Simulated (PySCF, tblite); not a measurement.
# C₉H₁₃As: changes of charge, electronic excitations

Aim: compute the changes of charge, electronic excitations of C₉H₁₃As (`C[As](C)Cc1ccccc1`).

Computed with tblite 0.8.0 and PySCF 2.14.0 and routines of our own; the level stands in each step. Atoms count from 0.

## 1. The system as given

23 atoms, charge 0, multiplicity 1; geometry from: start built from the parent or by distance geometry.

## 2. Optimising the geometry with GFN2-xTB

The job: settings as JSON, then the geometry in Å.

```
{"job": {"kind": "relax", "xc": "GFN2-xTB", "basis": "xTB"}, "charge": 0, "multiplicity": 1}
C      1.685100     1.707700    -0.421500
As     1.716800     0.430700     1.054300
C      3.490100    -0.330200     0.534700
C      0.689400    -0.955000     0.102600
C     -0.772800    -0.629400     0.154800
C     -1.382000    -0.006300    -0.973000
C     -2.725100     0.346800    -0.938800
C     -3.474500     0.084500     0.219400
C     -2.883400    -0.540300     1.322300
C     -1.547400    -0.882900     1.296700
H      1.874000     1.206700    -1.388800
H      2.418000     2.499000    -0.244400
H      0.651700     2.181400    -0.443000
H      3.490300    -0.547200    -0.564200
H      4.264300     0.428800     0.761200
H      3.657900    -1.255700     1.117900
H      1.058300    -1.067900    -0.917800
H      0.851500    -1.955200     0.627800
H     -0.794300     0.219600    -1.844700
H     -3.175700     0.820100    -1.775400
H     -4.541500     0.357100     0.246300
H     -3.483900    -0.729200     2.208600
H     -1.076100    -1.329200     2.181900
```

The run is started by

```console
$ OMP_NUM_THREADS=1 python redox_run.py task.json out
```

This one command runs all jobs of the session in turn.

The log of the run:

```text
step      E/eV     max force
  0    -768.23174    1.650
  1    -768.37773    0.601
  2    -768.41661    0.374
  3    -768.43194    0.231
  4    -768.43935    0.143
  5    -768.44219    0.129
  6    -768.44469    0.127
  7    -768.44650    0.119
  8    -768.44802    0.135
  9    -768.44912    0.153
 10    -768.45004    0.113
 11    -768.45069    0.047
 12    -768.45114    0.047
 13    -768.45155    0.062
 14    -768.45205    0.074
 15    -768.45261    0.051
 16    -768.45310    0.063
 17    -768.45352    0.056
 18    -768.45392    0.062
 19    -768.45426    0.056
 20    -768.45450    0.027
 21    -768.45463    0.025
 22    -768.45473    0.024
 23    -768.45484    0.029
 24    -768.45492    0.022
 25    -768.45497    0.017
 26    -768.45502    0.018
 27    -768.45509    0.020
 28    -768.45518    0.026
 29    -768.45529    0.026
 30    -768.45538    0.019
 31    -768.45548    0.021
 32    -768.45563    0.035
 33    -768.45583    0.042
 34    -768.45606    0.048
 35    -768.45629    0.038
 36    -768.45659    0.045
 37    -768.45704    0.073
 38    -768.45770    0.091
 39    -768.45840    0.081
 40    -768.45890    0.061
 41    -768.45920    0.038
 42    -768.45944    0.042
 43    -768.45970    0.047
 44    -768.45996    0.058
 45    -768.46020    0.048
 46    -768.46043    0.045
 47    -768.46067    0.053
 48    -768.46089    0.040
 49    -768.46108    0.041
 50    -768.46126    0.038
 51    -768.46147    0.062
 52    -768.46173    0.060
 53    -768.46195    0.033
 54    -768.46211    0.039
 55    -768.46235    0.040
 56    -768.46261    0.057
 57    -768.46286    0.045
 58    -768.46306    0.031
 59    -768.46323    0.029
 60    -768.46340    0.042
 61    -768.46358    0.045
 62    -768.46375    0.027
 63    -768.46387    0.022
 64    -768.46396    0.019
 65    -768.46404    0.023
 66    -768.46414    0.030
 67    -768.46426    0.034
 68    -768.46438    0.024
 69    -768.46447    0.023
 70    -768.46454    0.018
 71    -768.46462    0.023
 72    -768.46472    0.022
 73    -768.46480    0.021
 74    -768.46488    0.026
 75    -768.46495    0.022
 76    -768.46503    0.019
 77    -768.46510    0.018
 78    -768.46516    0.017
 79    -768.46521    0.019
 80    -768.46528    0.018
 81    -768.46537    0.024
 82    -768.46547    0.024
 83    -768.46557    0.022
 84    -768.46568    0.032
 85    -768.46585    0.036
 86    -768.46610    0.039
 87    -768.46640    0.039
 88    -768.46665    0.036
 89    -768.46680    0.033
 90    -768.46692    0.026
 91    -768.46704    0.027
 92    -768.46715    0.020
 93    -768.46723    0.021
 94    -768.46729    0.017
 95    -768.46733    0.013
 96    -768.46735    0.011
 97    -768.46737    0.009
```

Step by step: (not every step is listed)

```csv
step,energy from step 0 (eV),largest force (eV/Å)
0,0.0000,1.6503
1,-0.1460,0.6010
2,-0.1849,0.3742
3,-0.2002,0.2311
4,-0.2076,0.1433
5,-0.2105,0.1292
6,-0.2130,0.1275
7,-0.2148,0.1187
8,-0.2163,0.1354
16,-0.2214,0.0634
24,-0.2232,0.0217
32,-0.2239,0.0345
40,-0.2272,0.0615
48,-0.2292,0.0405
56,-0.2309,0.0566
64,-0.2322,0.0193
72,-0.2330,0.0222
80,-0.2335,0.0181
88,-0.2349,0.0359
92,-0.2354,0.0203
93,-0.2355,0.0207
94,-0.2356,0.0168
95,-0.2356,0.0135
96,-0.2356,0.0107
97,-0.2356,0.0091
```

Distances of close pairs at the start and the end, largest changes first:

```csv
bond,before (Å),after (Å),change (Å)
C0–H12,1.137,1.089,-0.048
C3–H17,1.141,1.094,-0.047
C4–C5,1.425,1.389,-0.036
C2–H13,1.120,1.089,-0.031
As1–C3,1.970,1.999,+0.029
As1–C2,1.998,1.976,-0.023
C7–H20,1.102,1.080,-0.021
C6–C7,1.404,1.383,-0.021
```

The next job starts from the end point, and lists it.

## 3. Harmonic vibrations with GFN2-xTB

The job: settings as JSON, then the geometry in Å.

```
{"job": {"kind": "ir", "xc": "GFN2-xTB", "basis": "xTB"}, "charge": 0, "multiplicity": 1}
C      1.572451     1.756502    -0.159193
As     1.752830     0.252793     1.100862
C      3.517780    -0.369732     0.467945
C      0.668283    -1.046747     0.037638
C     -0.767158    -0.651987     0.065815
C     -1.427045    -0.208706    -1.073024
C     -2.754846     0.179716    -1.014043
C     -3.442300     0.132327     0.185526
C     -2.792084    -0.300680     1.330320
C     -1.467071    -0.684695     1.269061
H      1.835947     1.447189    -1.169883
H      2.222705     2.579431     0.135882
H      0.544933     2.118294    -0.160043
H      3.527579    -0.477970    -0.615613
H      4.286831     0.346717     0.753705
H      3.768025    -1.329482     0.918799
H      1.048202    -1.084746    -0.986308
H      0.796768    -2.034554     0.489599
H     -0.899231    -0.172240    -2.016796
H     -3.254054     0.521397    -1.909688
H     -4.478483     0.433684     0.231715
H     -3.320169    -0.336221     2.272273
H     -0.949399    -1.016321     2.162355
```

The log of the run:

```text
mode    cm-1     km/mol
  1      27.7      0.54
  2      45.5      0.03
  3      74.0      0.13
  4     131.7      0.09
  5     156.7      0.00
  6     166.0      0.49
  7     187.2      0.59
  8     222.7      1.51
  9     231.6      1.07
 10     336.2      1.62
 11     371.6      0.06
 12     442.5     12.22
 13     529.8      1.01
 14     570.3     55.35
 15     577.8     47.39
 16     585.3      9.25
 17     601.3     12.31
 18     665.7      0.47
 19     749.0      1.68
 20     750.5     18.28
 21     768.5     17.19
 22     795.1     32.54
 23     826.3     12.15
 24     837.7     58.65
 25     852.5     61.69
 26     869.0      0.38
 27     890.0      0.36
 28     923.9      0.05
 29     929.4      0.06
 30     986.0      1.13
 31    1076.1      7.82
 32    1085.6      0.88
 33    1127.8      0.67
 34    1161.4     12.62
 35    1181.7      0.11
 36    1197.1      3.50
 37    1239.6     34.33
 38    1290.6      0.48
 39    1305.6      0.31
 40    1316.3      1.46
 41    1326.6      2.03
 42    1437.6      0.15
 43    1444.5      0.17
 44    1454.7      0.17
 45    1460.9      1.45
 46    1464.1      4.10
 47    1469.8      1.92
 48    1479.2     14.28
 49    1589.2      0.27
 50    1604.1     26.13
 51    2924.6     38.84
 52    2938.4     31.19
 53    2977.5      6.04
 54    2983.3     44.06
 55    2985.5     21.34
 56    2990.2     65.42
 57    2994.1     42.11
 58    2994.8     19.97
 59    3025.7     49.82
 60    3056.6     28.66
 61    3071.1      7.74
 62    3076.5     88.56
 63    3088.8     69.11
ZPE 489.997  H(298)-E 523.797  G(298)-E 391.293 kJ/mol  S 444.42 J/(mol K)
```

The strongest bands and the atoms that carry them (share of the mass-weighted mode):

```csv
cm⁻¹,km/mol,atoms
570,55.4,"C2 69 %, As1 16 %"
578,47.4,"C0 67 %, As1 16 %"
838,58.6,"H11 25 %, C3 13 %, C0 10 %, H10 10 %"
852,61.7,"H12 20 %, H10 19 %, H15 19 %, H13 14 %"
2990,65.4,"H11 49 %, H15 36 %"
3026,49.8,H22 91 %
3076,88.6,"H21 53 %, H19 33 %"
3089,69.1,"H20 54 %, H21 22 %, H19 14 %"
```

## 4. Geometry optimisation at PBE0-D3(BJ)/def2-SVP

Settings changed since step 3:

```diff
@@ -1,2 +1,2 @@
-{"job": {"kind": "ir", "xc": "GFN2-xTB", "basis": "xTB"}, "charge": 0, "multiplicity": 1}
+{"job": {"xc": "PBE0", "basis": "def2-SVP", "d3": "d3bj", "grid": 1, "kind": "geom"}, "charge": 0, "multiplicity": 1}
 C      1.572451     1.756502    -0.159193
```

The log of the run:

```text
step   0  E = -2585.46661739  max force = 0.008627
step   1  E = -2585.46880488  max force = 0.001524
step   2  E = -2585.46886903  max force = 0.000326
step   3  E = -2585.46888989  max force = 0.000449
step   4  E = -2585.46889238  max force = 0.000346
optimisation converged
```

Run time: 4.3 min. Hardware: 1 thread of Arm Neoverse N1, shared host; peak memory 1.2 GiB.

The steps of the relaxation:

```csv
step,energy from step 0 (eV),largest force component (eV/Å)
0,0.0000,0.4436
1,-0.0595,0.0784
2,-0.0613,0.0168
3,-0.0618,0.0231
4,-0.0619,0.0178
```

Distances of close pairs at the start and the end, largest changes first:

```csv
bond,before (Å),after (Å),change (Å)
C4–C5,1.389,1.401,+0.012
C7–H20,1.080,1.092,+0.012
C8–H21,1.080,1.093,+0.012
C6–H19,1.081,1.093,+0.012
C2–H13,1.089,1.101,+0.012
C5–H18,1.082,1.093,+0.011
C8–C9,1.381,1.392,+0.011
C0–H10,1.089,1.101,+0.011
```

The final coordinates are the input of the step that follows.

```csv
at the end point,value
point group (found at 0.08 Å tolerance),C1
"rotational constants (GHz, main isotopes)","2.412, 0.512, 0.483"
dipole moment (D),1.02
```

## 5. Single point (C9H13As): wB97X-D3(BJ)/ma-def2-SVP

Geometry: PBE0-D3(BJ)/def2-SVP.

The job: settings as JSON, then the geometry in Å.

```
{"job": {"kind": "sp", "xc": "wB97X", "basis": "ma-def2-SVP", "d3": "d3bj", "grid": 2}, "charge": 0, "multiplicity": 1}
C      1.495412     1.762161    -0.342487
As     1.802099     0.385011     1.022537
C      3.547985    -0.239396     0.366551
C      0.710648    -1.048144     0.171170
C     -0.741092    -0.691253     0.177471
C     -1.369669    -0.206575    -0.977165
C     -2.709953     0.175856    -0.958500
C     -3.449615     0.081457     0.219023
C     -2.836963    -0.399487     1.376392
C     -1.497567    -0.779077     1.355378
H      1.699014     1.382779    -1.355446
H      2.148008     2.623801    -0.140485
H      0.449809     2.096294    -0.285549
H      3.538999    -0.396707    -0.722657
H      4.319087     0.503643     0.616617
H      3.809379    -1.184110     0.865263
H      1.078631    -1.214300    -0.852769
H      0.899191    -1.962427     0.754863
H     -0.796960    -0.132693    -1.905601
H     -3.179664     0.547770    -1.872275
H     -4.500191     0.379982     0.235402
H     -3.407775    -0.479029     2.304690
H     -1.023175    -1.148809     2.268796
```

The log of the run:

```text
coarse grid: 86088 points
cycle   1  E = -2586.2544668755  dE =  8.904e-01  |g| = 3.170e-01  |ddm| = 9.474e+00
cycle   2  E = -2586.2839663538  dE = -2.950e-02  |g| = 1.549e-01  |ddm| = 1.617e+00
cycle   3  E = -2586.2876692178  dE = -3.703e-03  |g| = 5.414e-02  |ddm| = 5.632e-01
cycle   4  E = -2586.2882685562  dE = -5.993e-04  |g| = 1.116e-02  |ddm| = 2.960e-01
cycle   5  E = -2586.2883039486  dE = -3.539e-05  |g| = 3.816e-03  |ddm| = 5.099e-02
cycle   6  E = -2586.2883091943  dE = -5.246e-06  |g| = 1.364e-03  |ddm| = 2.308e-02
final grid: 183784 points
cycle   7  E = -2586.2882879037  dE = -3.229e-07  |g| = 1.276e-03  |ddm| = 1.074e-02
cycle   8  E = -2586.2882878877  dE =  1.596e-08  |g| = 1.359e-03  |ddm| = 7.034e-03
cycle   9  E = -2586.2882883300  dE = -4.423e-07  |g| = 8.377e-05  |ddm| = 3.646e-03
cycle  10  E = -2586.2882883340  dE = -3.990e-09  |g| = 4.944e-05  |ddm| = 5.643e-04
converged SCF energy = -2586.2882883340
```

Wall time 54 s (1 thread of Arm Neoverse N1, shared host); peak memory 1.6 GiB.

## 6. Single point (C9H13As+ (doublet)): wB97X-D3(BJ)/ma-def2-SVP

Geometry: PBE0-D3(BJ)/def2-SVP, that of another charge or spin state.

Settings changed since step 5:

```diff
@@ -1,2 +1,2 @@
-{"job": {"kind": "sp", "xc": "wB97X", "basis": "ma-def2-SVP", "d3": "d3bj", "grid": 2}, "charge": 0, "multiplicity": 1}
+{"job": {"kind": "sp", "xc": "wB97X", "basis": "ma-def2-SVP", "d3": "d3bj", "grid": 2}, "charge": 1, "multiplicity": 2}
 C      1.495412     1.762161    -0.342487
```

The log of the run:

```text
final grid: 183784 points
cycle   1  E = -2585.9770162025  dE = -8.959e-10  |g| = 1.305e-05  |ddm| = 7.081e-05
converged SCF energy = -2585.9770162025
```

Run time: 6.2 min. Hardware: 1 thread of Arm Neoverse N1, shared host; peak memory 1.7 GiB.

## 7. Relaxing the molecule with GFN2-xTB

This step treats C₉H₁₃As+ (doublet), labelled `C[As+](C)Cc1ccccc1` (the label fixes atoms and charge, not where charge and spin sit).

The job: settings as JSON, then the geometry in Å.

```
{"job": {"kind": "relax", "xc": "GFN2-xTB", "basis": "xTB"}, "charge": 1, "multiplicity": 2}
C      1.511700     1.756000    -0.347800
As     1.791400     0.393700     0.999500
C      3.565400    -0.247000     0.369700
C      0.708200    -1.033500     0.150600
C     -0.744300    -0.695100     0.188800
C     -1.380700    -0.208300    -0.985900
C     -2.709500     0.181700    -0.969500
C     -3.438200     0.090500     0.224000
C     -2.828000    -0.406300     1.375200
C     -1.506900    -0.781800     1.360700
H      1.692100     1.378800    -1.362300
H      2.139600     2.617100    -0.140600
H      0.438600     2.098600    -0.269000
H      3.546400    -0.398600    -0.731500
H      4.311600     0.520600     0.617100
H      3.803000    -1.182200     0.886300
H      1.079800    -1.208100    -0.849800
H      0.895700    -1.973900     0.751400
H     -0.799000    -0.126800    -1.897200
H     -3.170400     0.550600    -1.863400
H     -4.507700     0.392500     0.240500
H     -3.410800    -0.474100     2.303900
H     -1.011900    -1.133600     2.290700
```

The log of the run:

```text
step      E/eV     max force
  0    -755.84738    2.491
  1    -755.99868    1.042
  2    -756.04179    0.529
  3    -756.06375    0.368
  4    -756.07211    0.235
  5    -756.07798    0.185
  6    -756.08317    0.153
  7    -756.08661    0.137
  8    -756.08912    0.154
  9    -756.09121    0.172
 10    -756.09324    0.128
 11    -756.09493    0.094
 12    -756.09623    0.076
 13    -756.09739    0.093
 14    -756.09866    0.100
 15    -756.10010    0.091
 16    -756.10160    0.082
 17    -756.10304    0.090
 18    -756.10437    0.091
 19    -756.10553    0.077
 20    -756.10639    0.054
 21    -756.10702    0.052
 22    -756.10754    0.053
 23    -756.10796    0.041
 24    -756.10823    0.028
 25    -756.10837    0.028
 26    -756.10849    0.028
 27    -756.10867    0.032
 28    -756.10894    0.043
 29    -756.10925    0.040
 30    -756.10956    0.035
 31    -756.10983    0.034
 32    -756.11009    0.033
 33    -756.11039    0.036
 34    -756.11073    0.036
 35    -756.11110    0.042
 36    -756.11148    0.050
 37    -756.11183    0.044
 38    -756.11209    0.037
 39    -756.11226    0.039
 40    -756.11241    0.034
 41    -756.11257    0.027
 42    -756.11272    0.027
 43    -756.11285    0.024
 44    -756.11295    0.025
 45    -756.11309    0.028
 46    -756.11328    0.032
 47    -756.11352    0.040
 48    -756.11376    0.040
 49    -756.11396    0.029
 50    -756.11414    0.032
 51    -756.11434    0.033
 52    -756.11456    0.038
 53    -756.11480    0.038
 54    -756.11501    0.034
 55    -756.11518    0.027
 56    -756.11532    0.026
 57    -756.11546    0.031
 58    -756.11563    0.035
 59    -756.11581    0.027
 60    -756.11599    0.028
 61    -756.11615    0.029
 62    -756.11630    0.027
 63    -756.11646    0.029
 64    -756.11660    0.032
 65    -756.11672    0.034
 66    -756.11682    0.026
 67    -756.11691    0.020
 68    -756.11698    0.019
 69    -756.11702    0.016
 70    -756.11706    0.014
 71    -756.11709    0.014
 72    -756.11712    0.012
 73    -756.11715    0.011
 74    -756.11716    0.011
 75    -756.11718    0.008
```

The steps of the relaxation: (not every step is listed)

```csv
step,energy from step 0 (eV),largest force (eV/Å)
0,0.0000,2.4912
1,-0.1513,1.0421
2,-0.1944,0.5288
3,-0.2164,0.3676
4,-0.2247,0.2350
5,-0.2306,0.1851
6,-0.2358,0.1529
7,-0.2392,0.1371
8,-0.2417,0.1538
14,-0.2513,0.0996
20,-0.2590,0.0539
26,-0.2611,0.0281
32,-0.2627,0.0328
38,-0.2647,0.0374
44,-0.2656,0.0252
50,-0.2668,0.0320
56,-0.2679,0.0255
62,-0.2689,0.0268
68,-0.2696,0.0188
70,-0.2697,0.0145
71,-0.2697,0.0140
72,-0.2697,0.0123
73,-0.2698,0.0106
74,-0.2698,0.0106
75,-0.2698,0.0081
```

Distances of close pairs at the start and the end, largest changes first:

```csv
bond,before (Å),after (Å),change (Å)
As1–C3,1.983,2.068,+0.086
C3–H17,1.132,1.090,-0.042
C0–H12,1.129,1.088,-0.041
C3–C4,1.492,1.457,-0.035
C7–H20,1.111,1.079,-0.033
As1–C2,1.989,1.958,-0.030
C9–H22,1.111,1.081,-0.029
C0–As1,1.936,1.960,+0.023
```

The final coordinates are the input of the step that follows.

## 8. Infrared spectrum with GFN2-xTB

The job: settings as JSON, then the geometry in Å.

```
{"job": {"kind": "ir", "xc": "GFN2-xTB", "basis": "xTB"}, "charge": 1, "multiplicity": 2}
C      1.550375     1.857348    -0.375026
As     1.883789     0.420450     0.915151
C      3.601346    -0.251137     0.257194
C      0.619318    -1.097808     0.304015
C     -0.776256    -0.682454     0.266832
C     -1.337358    -0.146973    -0.908327
C     -2.672808     0.186211    -0.954642
C     -3.471809     0.025846     0.176235
C     -2.923750    -0.476479     1.356785
C     -1.592558    -0.820742     1.405944
H      1.717199     1.491929    -1.388707
H      2.243527     2.676106    -0.184918
H      0.535176     2.238822    -0.283760
H      3.579122    -0.351018    -0.828556
H      4.393345     0.449644     0.519978
H      3.837927    -1.213446     0.708485
H      1.023218    -1.321823    -0.686106
H      0.804993    -1.912452     1.003733
H     -0.717318    -0.033556    -1.786977
H     -3.102479     0.575135    -1.864546
H     -4.514845     0.299603     0.141261
H     -3.545391    -0.593350     2.230326
H     -1.158631    -1.209138     2.317002
```

The log of the run:

```text
mode    cm-1     km/mol
  1      21.1      0.43
  2      55.9      0.25
  3      66.7      0.18
  4     115.7      0.02
  5     139.8      0.97
  6     154.3      5.22
  7     164.1     13.09
  8     189.7      1.54
  9     210.7     12.58
 10     340.5      0.52
 11     361.0      0.45
 12     377.0      2.48
 13     470.5     13.60
 14     518.7      1.66
 15     574.8     21.66
 16     576.5      5.94
 17     579.2     36.06
 18     631.4     10.90
 19     735.0      1.12
 20     749.5     17.21
 21     757.9      0.05
 22     765.2     54.84
 23     795.7     86.92
 24     822.1      7.17
 25     825.9     25.87
 26     854.8     99.42
 27     901.6      1.50
 28     925.6      2.28
 29     927.3      0.02
 30     975.5     15.30
 31    1028.6     10.02
 32    1062.8     22.33
 33    1078.1      6.90
 34    1119.5      5.48
 35    1169.0      0.22
 36    1181.2     36.28
 37    1237.8     62.94
 38    1270.3      1.36
 39    1282.9      7.95
 40    1295.7     12.95
 41    1338.1      5.41
 42    1385.3      2.48
 43    1390.9      1.11
 44    1402.5     27.32
 45    1415.5     16.70
 46    1418.6     10.88
 47    1423.6     12.40
 48    1434.3      6.94
 49    1492.3      0.33
 50    1572.6    203.47
 51    2931.8      1.74
 52    2964.9      3.37
 53    2968.7      8.79
 54    2974.0      2.01
 55    2992.5      1.36
 56    2995.0      0.60
 57    3001.7      2.15
 58    3008.2      6.09
 59    3068.8      6.04
 60    3072.3      2.55
 61    3101.8      0.45
 62    3109.2      3.07
 63    3114.7      0.22
ZPE 483.810  H(298)-E 518.820  G(298)-E 381.787 kJ/mol  S 459.61 J/(mol K)
```

Which atoms move in the most intense modes:

```csv
cm⁻¹,km/mol,atoms
579,36.1,"C2 66 %, As1 17 %"
765,54.8,"H14 31 %, H15 16 %, C2 11 %, H12 11 %"
796,86.9,"H11 14 %, H17 14 %, C3 11 %, H10 11 %"
855,99.4,"H15 23 %, H12 23 %"
1181,36.3,"H22 29 %, H18 27 %, H19 16 %, H21 14 %"
1238,62.9,"C4 40 %, H21 12 %, H19 11 %"
1402,27.3,"H10 28 %, H13 22 %, H12 16 %, H15 15 %"
1573,203.5,"C8 23 %, C9 21 %, C6 21 %, C5 21 %"
```

(Continued in part 2 of 2.)
